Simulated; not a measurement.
# Ba3Cd2Sb4: a Ba atom hops into a vacancy

Aim: the barrier for Ba2 to jump 4.25 Å into the empty Ba site beside it, in a 2×1×1 supercell of Ba3Cd2Sb4 with one Ba atom removed. The band relaxes its own ends first.

Program: an electronic-structure code. Level of theory: DFT PBE, plane waves, PAW, scalar-relativistic, no spin polarisation. These are calculated values, not measurements.

## Step 1: Starting point

The cell holds 17 atoms (Ba5Cd4Sb8): a = 9.674 Å, b = 9.185 Å, c = 7.635 Å, α = 68.61°, β = 90.00°, γ = 105.27°.

The empty site lies at (8.87, 2.45, 0.02) Å, and Ba2 starts at (8.04, 2.40, -4.16) Å. All atoms were shaken by about 0.02 Å to break the symmetry.

As a file:

```xyz
17
Lattice="0.0000 9.6737 0.0000 8.8614 -2.4184 0.0000 2.8867 0.0000 -7.0686" Properties=species:S:1:pos:R:3 pbc="T T T"
Ba    3.7025   -0.0031   -2.8950
Ba    8.0435    2.3965   -4.1557
Ba    0.0153   -0.0260   -0.0063
Cd    8.6571   -0.0190   -6.8804
Cd    3.0318    2.3819   -0.2063
Sb    5.9822   -0.0111   -5.6731
Sb    5.7286    2.4271   -1.3645
Sb   10.7790   -0.0119   -4.8794
Sb    0.9424    2.4090   -2.1785
Ba    3.6899    4.8101   -2.8903
Ba    8.0413    7.2609   -4.1729
Cd    8.6876    4.8450   -6.8743
Cd    3.0362    7.2496   -0.1864
Sb    5.9752    4.8531   -5.7069
Sb    5.7014    7.2566   -1.4009
Sb   10.7867    4.8265   -4.8758
Sb    0.9601    7.2742   -2.2076
```

## Step 2: Nudged elastic band

crystal.atoms is the first end and neb.final_atoms the second, which differs in Ba2 alone.

File input.yaml:

```yaml
crystal:
  lattice:
    - [2.7e-07, 9.673682, 1.1e-07]
    - [8.86138193, -2.41842075, -3.0e-08]
    - [2.886653, 0.0, -7.068595]
  atoms:
    - { symbol: Ba, position: [0.07078553, 0.28440395, 0.40956357] }
    - { symbol: Ba, position: [0.42677475, 0.71618292, 0.58791399] }
    - { symbol: Ba, position: [-0.0023249, 0.00143655, 0.00088924] }
    - { symbol: Cd, position: [0.1630018, 0.65986559, 0.97338174] }
    - { symbol: Cd, position: [0.32938171, 0.33263039, 0.02918306] }
    - { symbol: Sb, position: [0.10225911, 0.41363572, 0.80258185] }
    - { symbol: Sb, position: [0.3967918, 0.58358467, 0.19303619] }
    - { symbol: Sb, position: [0.24665942, 0.99153789, 0.69029505] }
    - { symbol: Sb, position: [0.25051731, 0.00595277, 0.30819543] }
    - { symbol: Ba, position: [0.56803402, 0.28320196, 0.4088964] }
    - { symbol: Ba, position: [0.92936777, 0.71514653, 0.59034812] }
    - { symbol: Cd, position: [0.66674321, 0.66359119, 0.97250762] }
    - { symbol: Cd, position: [0.83292034, 0.33404074, 0.02636672] }
    - { symbol: Sb, position: [0.60450487, 0.41130004, 0.8073531] }
    - { symbol: Sb, position: [0.89485159, 0.57883912, 0.19818164] }
    - { symbol: Sb, position: [0.74706926, 0.99257201, 0.68978166] }
    - { symbol: Sb, position: [0.75360837, 0.00660595, 0.31230681] }
kpoints:
  mp_grid: { grid: [2, 2, 2] }
magnetization:
  spin_polarized: false
scf:
  occupations: { method: fermi_dirac, width: 0.05 }
hamiltonian:
  pseudopotentials: { kind: paw }
  xc: pbe
basis:
  ecutwfc: 420
neb:
  images: 5
  relax_end_points: true
  climbing: true
  f_tol: 0.05
  max_iterations: 40
  order_check: false
  final_atoms:
    - { symbol: Ba, position: [0.07078553, 0.28440395, 0.40956357] }
    - { symbol: Ba, position: [0.50331442, 1.0016509, -0.00254071] }
    - { symbol: Ba, position: [-0.0023249, 0.00143655, 0.00088924] }
    - { symbol: Cd, position: [0.1630018, 0.65986559, 0.97338174] }
    - { symbol: Cd, position: [0.32938171, 0.33263039, 0.02918306] }
    - { symbol: Sb, position: [0.10225911, 0.41363572, 0.80258185] }
    - { symbol: Sb, position: [0.3967918, 0.58358467, 0.19303619] }
    - { symbol: Sb, position: [0.24665942, 0.99153789, 0.69029505] }
    - { symbol: Sb, position: [0.25051731, 0.00595277, 0.30819543] }
    - { symbol: Ba, position: [0.56803402, 0.28320196, 0.4088964] }
    - { symbol: Ba, position: [0.92936777, 0.71514653, 0.59034812] }
    - { symbol: Cd, position: [0.66674321, 0.66359119, 0.97250762] }
    - { symbol: Cd, position: [0.83292034, 0.33404074, 0.02636672] }
    - { symbol: Sb, position: [0.60450487, 0.41130004, 0.8073531] }
    - { symbol: Sb, position: [0.89485159, 0.57883912, 0.19818164] }
    - { symbol: Sb, position: [0.74706926, 0.99257201, 0.68978166] }
    - { symbol: Sb, position: [0.75360837, 0.00660595, 0.31230681] }
```

Started as:

```console
dft run input.yaml --threads 4 --pin off --max-ram 8192MiB --backend cpu --events-out ev --progress --plain --runs-dir out
```

What it wrote (excerpt; [...] marks lines left out):

```text
Warning: neb: disabling space-group detection — the band's intermediate images generally break the endpoint symmetry, so no spatial operation reduces the k-mesh or symmetrises the density, except that a semilocal band can use its path's symmetry ahead of convergence; time reversal is [...]
Warning: RAYON_NUM_THREADS=4 ignored (pool sized by the plan → 4); use --threads N
[...]
Pseudopotentials: kind: paw
Pseudopotential: Ba, paw, valence charge 10, recommended cutoff 420 eV (normal), Ba.paw
Pseudopotential: Cd, paw, valence charge 20, recommended cutoff 420 eV (normal), Cd.paw
Pseudopotential: Sb, paw, valence charge 15, recommended cutoff 420 eV (normal), Sb.paw
Functional definition: PBE
[...]
parallel-image band execution: 4 concurrent image workers
NEB image 0
Crystal: 17 atoms, lattice volume = 605.935 Å³
Basis set: ecut = 420 eV, 11845 PW (Γ), exchange–correlation on 144×128×108 points (8 copies of the dense FFT grid, shifted against one another)
Bands: 150, of which v1, the nominal top of the filled ones, is band 125 counted from 1 (124 counted from 0)
Symmetry: 1 space group operations
k-points: 8
[...]
SCF iter   1: F=—  HF=-114652.273882 eV  |F-HF|=—  |Δ(HF+E_count)|=         —  Δρ=1.82e-3  dr2=5.63e-2  ethr=1.77e-3  ⟨swp⟩=7.2  Hψ=5099  notcnv=0  defer=84
[...]
NSCF: frozen V_eff on 8 k-points
NEB image 6
[...]
NSCF: frozen V_eff on 8 k-points
NEB end point (image 0): max|allowed force component| = 4.944e-1 eV/Å (the criterion of neb.relax_end_points is 1.000e-2)
NEB end point (image 6): max|allowed force component| = 6.471e-1 eV/Å (the criterion of neb.relax_end_points is 1.000e-2)
NEB image 0, for its relaxation
[...]
NEB image 0, for its relaxation
[...]
NEB image 0, for its relaxation
[...]
NEB image 0, for its relaxation
[...]
SCF iter   3: F=—  HF=-114652.421106 eV  |F-HF|=—  |Δ(HF+E_count)|=   3.84e-3  Δρ=2.97e-4  dr2=9.02e-4  ethr=5.23e-6  ⟨swp⟩=2.0  Hψ=1951  notcnv=0  defer=127
```

## Step 3: The log goes on

Output, continued (excerpt; [...] marks lines left out):

```text
SCF iter   4: F=—  HF=-114652.420948 eV  |F-HF|=—  |Δ(HF+E_count)|=   1.58e-4  Δρ=9.17e-5  dr2=9.58e-5  ethr=3.61e-7  ⟨swp⟩=2.0  Hψ=2078  notcnv=0  defer=127
[...]
NEB image 0, for its relaxation
[...]
NEB image 0, for its relaxation
[...]
NEB image 0
[...]
NSCF: frozen V_eff on 8 k-points
NEB end point (image 0): relaxed in 39 SCF iterations, 0.164979 eV lower, largest move of an atom 0.154 Å; not tested for a saddle point
NEB image 6, for its relaxation
[...]
NEB image 6, for its relaxation
[...]
NEB image 6, for its relaxation
[...]
NEB image 6, for its relaxation
[...]
NEB image 6, for its relaxation
[...]
NEB image 6, for its relaxation
[...]
NEB image 6, for its relaxation
[...]
NEB image 6
[...]
NSCF: frozen V_eff on 8 k-points
NEB end point (image 6): relaxed in 41 SCF iterations, 0.255571 eV lower, largest move of an atom 0.213 Å; not tested for a saddle point
NEB image 1
[...]
SCF iter   3: F=—  HF=-114651.693136 eV  |F-HF|=—  |Δ(HF+E_count)|=   4.85e-3  Δρ=4.75e-4  dr2=2.85e-3  ethr=9.59e-6  ⟨swp⟩=2.1  Hψ=1978  notcnv=0  defer=127
```

## Step 4: The output, continued

Output, continued (excerpt; [...] marks lines left out):

```text
SCF iter   4: F=—  HF=-114651.692531 eV  |F-HF|=—  |Δ(HF+E_count)|=   6.05e-4  Δρ=1.07e-4  dr2=9.65e-5  ethr=1.14e-6  ⟨swp⟩=2.0  Hψ=2075  notcnv=0  defer=127
[...]
NEB image 2
[...]
NEB image 3
[...]
NEB image 4
[...]
NEB image 5
[...]
SCF iter   8: F=-114651.044693 eV  HF=-114651.044693 eV  |F-HF|=7.64e-9  |Δ(HF+E_count)|=   5.52e-8  Δρ=1.76e-6  dr2=2.75e-8  ethr=4.00e-11  ⟨swp⟩=5.2  Hψ=5237  notcnv=0
[...]
NEB iter   1: max|band force component| = 4.144e0 eV/Å  barrier→ = 4.3437 eV  barrier← = 3.8607 eV  Δτ_max = 0.2000 Å  (61 SCF iters)
[...]
NEB iter   4: max|band force component| = 1.999e-1 eV/Å  barrier→ = 1.5721 eV  barrier← = 1.0891 eV  CI = image 3  Δτ_max = 0.2000 Å  (40 SCF iters)
[...]
NEB iter   7: max|band force component| = 1.507e-1 eV/Å  barrier→ = 1.2675 eV  barrier← = 0.7845 eV  CI = image 3  Δτ_max = 0.1884 Å  (42 SCF iters)
[...]
    - { symbol: Sb, position: [0.3968229063283267, 0.5793821582882218, 0.2037454314507403] }
    - { symbol: Sb, position: [0.2746489023537448, 1.0119108221087294, 0.6758233511989701] }
    - { symbol: Sb, position: [0.17171594715453264, 0.004744527057707476, 0.33621428540070364] }
    - { symbol: Ba, position: [0.5804868341127987, 0.31085549456349565, 0.4227642562625608] }
    - { symbol: Ba, position: [0.9088681571970042, 0.662897517230058, 0.6239709014336879] }
    - { symbol: Cd, position: [0.6417749886488641, 0.6453389138744069, 0.949984785246153] }
    - { symbol: Cd, position: [0.847574960151581, 0.31453183214232977, 0.04942543824403297] }
    - { symbol: Sb, position: [0.5922387901580924, 0.3399611248918571, 0.8663776433290317] }
    - { symbol: Sb, position: [0.8956199792505063, 0.5907895035003783, 0.17420419983782695] }
    - { symbol: Sb, position: [0.6960720525121394, 0.9722779617647822, 0.6773977406013113] }
    - { symbol: Sb, position: [0.8304986675733292, 0.00232926008410525, 0.33851084472056336] }
```

Run time: 22 min. Hardware: 4 threads of Arm Neoverse V2, shared host; peak memory 4.5 GiB.

## Step 5: The band, image by image

The 5 inner images lie between the fixed ends 0 and 6. Energy is taken from image 0, and the path length is the program's own coordinate along the band.

| image | path (Å) | energy (eV) | Ba2 x y z (Å) | band force (eV/Å) |
| --- | --- | --- | --- | --- |
| 0 | 0.000 | 0.0000 | 8.03 2.42 -4.19 | - |
| 1 | 1.230 | 0.5075 | 8.23 2.34 -3.64 | 0.003 |
| 2 | 2.461 | 1.1623 | 8.66 2.29 -2.75 | 0.010 |
| 3* | 3.691 | 1.2808 | 8.97 2.40 -1.58 | 0.009 |
| 4 | 4.461 | 1.1073 | 8.88 2.40 -1.01 | 0.005 |
| 5 | 5.230 | 0.6955 | 8.81 2.40 -0.51 | 0.003 |
| 6 | 6.000 | 0.4830 | 8.81 2.40 -0.09 | - |

The star marks the climbing image.

image, energy (eV) and a bar:
```
        0      0.000 
        1      0.508 ############
        2      1.162 ###########################
        3      1.281 ##############################
        4      1.107 ##########################
        5      0.696 ################
        6      0.483 ###########
```

How the highest energy settled:

```
iteration  highest image above image 0 (eV)  largest band force (eV/Å)
        1                            4.3437                      4.144
        3                            1.7623                      0.726
        5                            1.4664                      0.157
        7                            1.2675                      0.151
        9                            1.2616                      0.163
       11                            1.2830                      0.083
       13                            1.2809                      0.192
       14                            1.2808                      0.010
```

The band as a trajectory file:

```xyz
17
Lattice="0.000 9.674 0.000 8.861 -2.418 0.000 2.887 0.000 -7.069" Properties=species:S:1:pos:R:3 pbc="T T T" image=0 dE=0.0000
Ba    3.675    0.006   -2.809
Ba    8.030    2.419   -4.190
Ba   -0.013   -0.007    0.000
Cd    8.800    0.037   -6.864
Cd    2.970    2.447   -0.252
Sb    5.998   -0.006   -5.706
Sb    5.768    2.423   -1.366
Sb   10.858    0.061   -4.824
Sb    0.845    2.479   -2.250
Ba    3.692    4.822   -2.879
Ba    8.047    7.235   -4.260
Cd    8.751    4.794   -6.818
Cd    2.922    7.204   -0.205
Sb    5.954    4.818   -5.703
Sb    5.724    7.247   -1.363
Sb   10.877    4.762   -4.819
Sb    0.864    7.179   -2.245
17
Lattice="0.000 9.674 0.000 8.861 -2.418 0.000 2.887 0.000 -7.069" Properties=species:S:1:pos:R:3 pbc="T T T" image=1 dE=0.5075
Ba    3.909    0.011   -2.858
Ba    8.228    2.338   -3.638
Ba   -0.064   -0.069    0.204
Cd    8.827    0.107   -6.767
Cd    2.974    2.416   -0.288
Sb    6.064    0.131   -5.633
Sb    5.759    2.441   -1.333
Sb   10.941    0.180   -4.805
Sb    0.978    1.902   -2.336
Ba    3.826    4.859   -2.850
Ba    7.790    7.190   -4.319
Cd    8.534    4.710   -6.685
Cd    2.954    7.371   -0.255
Sb    5.677    4.857   -5.896
Sb    5.754    7.243   -1.238
Sb   10.775    4.550   -4.843
Sb    0.972    7.691   -2.320
17
Lattice="0.000 9.674 0.000 8.861 -2.418 0.000 2.887 0.000 -7.069" Properties=species:S:1:pos:R:3 pbc="T T T" image=2 dE=1.1623
Ba    4.084    0.029   -2.877
Ba    8.659    2.285   -2.752
Ba   -0.144   -0.120    0.367
Cd    8.819    0.152   -6.697
Cd    2.966    2.398   -0.305
Sb    6.081    0.166   -5.642
Sb    5.733    2.460   -1.338
Sb   10.935    0.201   -4.753
Sb    1.046    1.544   -2.367
Ba    3.976    4.869   -2.938
Ba    7.625    7.173   -4.367
Cd    8.411    4.683   -6.656
Cd    2.969    7.452   -0.325
Sb    5.455    4.920   -6.128
Sb    5.769    7.238   -1.225
Sb   10.623    4.450   -4.800
Sb    1.029    8.036   -2.361
17
Lattice="0.000 9.674 0.000 8.861 -2.418 0.000 2.887 0.000 -7.069" Properties=species:S:1:pos:R:3 pbc="T T T" image=3 dE=1.2808
Ba    4.032    0.008   -2.908
Ba    8.965    2.403   -1.583
Ba   -0.161   -0.130    0.341
Cd    8.795    0.185   -6.704
Cd    2.981    2.373   -0.320
Sb    6.047    0.118   -5.700
Sb    5.722    2.438   -1.440
Sb   10.918    0.210   -4.777
Sb    1.013    1.650   -2.377
Ba    3.975    4.864   -2.988
Ba    7.675    7.189   -4.411
Cd    8.461    4.648   -6.715
Cd    2.930    7.439   -0.349
Sb    5.513    4.907   -6.124
Sb    5.738    7.235   -1.231
Sb   10.571    4.382   -4.788
Sb    0.998    8.028   -2.393
17
Lattice="0.000 9.674 0.000 8.861 -2.418 0.000 2.887 0.000 -7.069" Properties=species:S:1:pos:R:3 pbc="T T T" image=4 dE=1.1073
Ba    3.915   -0.019   -2.901
Ba    8.881    2.395   -1.008
Ba   -0.097   -0.079    0.217
Cd    8.771    0.190   -6.716
Cd    2.986    2.378   -0.289
Sb    6.042    0.104   -5.668
Sb    5.668    2.424   -1.486
Sb   10.937    0.216   -4.832
Sb    0.997    1.874   -2.375
Ba    3.872    4.880   -2.927
Ba    7.787    7.202   -4.359
Cd    8.527    4.632   -6.723
Cd    2.933    7.404   -0.285
Sb    5.676    4.880   -5.965
Sb    5.734    7.243   -1.218
Sb   10.696    4.456   -4.864
Sb    0.984    7.774   -2.374
17
Lattice="0.000 9.674 0.000 8.861 -2.418 0.000 2.887 0.000 -7.069" Properties=species:S:1:pos:R:3 pbc="T T T" image=5 dE=0.6955
Ba    3.775   -0.038   -2.891
Ba    8.811    2.396   -0.505
Ba   -0.039   -0.031    0.071
Cd    8.737    0.190   -6.732
Cd    3.023    2.387   -0.239
Sb    6.035    0.082   -5.632
Sb    5.674    2.411   -1.536
Sb   10.943    0.126   -4.867
Sb    0.987    2.136   -2.342
Ba    3.729    4.877   -2.860
Ba    7.933    7.217   -4.310
Cd    8.595    4.619   -6.742
Cd    2.940    7.356   -0.213
Sb    5.821    4.846   -5.814
Sb    5.717    7.242   -1.227
Sb   10.806    4.638   -4.900
Sb    0.963    7.504   -2.335
17
Lattice="0.000 9.674 0.000 8.861 -2.418 0.000 2.887 0.000 -7.069" Properties=species:S:1:pos:R:3 pbc="T T T" image=6 dE=0.4830
Ba    3.670   -0.021   -2.816
Ba    8.815    2.402   -0.089
Ba   -0.026    0.000   -0.057
Cd    8.674    0.167   -6.779
Cd    3.113    2.406   -0.162
Sb    5.989    0.024   -5.628
Sb    5.765    2.422   -1.564
Sb   10.861   -0.028   -4.851
Sb    0.977    2.417   -2.272
Ba    3.623    4.849   -2.820
Ba    8.063    7.255   -4.259
Cd    8.693    4.676   -6.795
Cd    2.930    7.263   -0.166
Sb    5.985    4.806   -5.659
Sb    5.690    7.245   -1.297
Sb   10.868    4.866   -4.860
Sb    0.896    7.219   -2.307
```

## Step 6: What came out

```
                    quantity                                                                   value
      relaxation of the ends  0.165 eV lower, moves up to 0.15 Å; 0.256 eV lower, moves up to 0.21 Å
            barrier forwards                                                                1.281 eV
           barrier backwards                                                                0.798 eV
second end relative to first                                                               +0.483 eV
               highest image                                                   3 of 0 to 6, climbing
             band iterations                                                                      14
```

What this shows: Along this path the system climbs 1.28 eV from the first end (50 kT at 300 K); with a typical attempt rate of 10^13 per second that is roughly 10^-9 events a second. The second end lies 0.48 eV above the first, so the ends are not equivalent, and the barrier differs by direction (1.28 forwards, 0.80 eV back). The input switches the test of curvatures off, so the top was not shown to be a first-order saddle. The cell of 17 atoms is small, so the barrier is not converged with size.
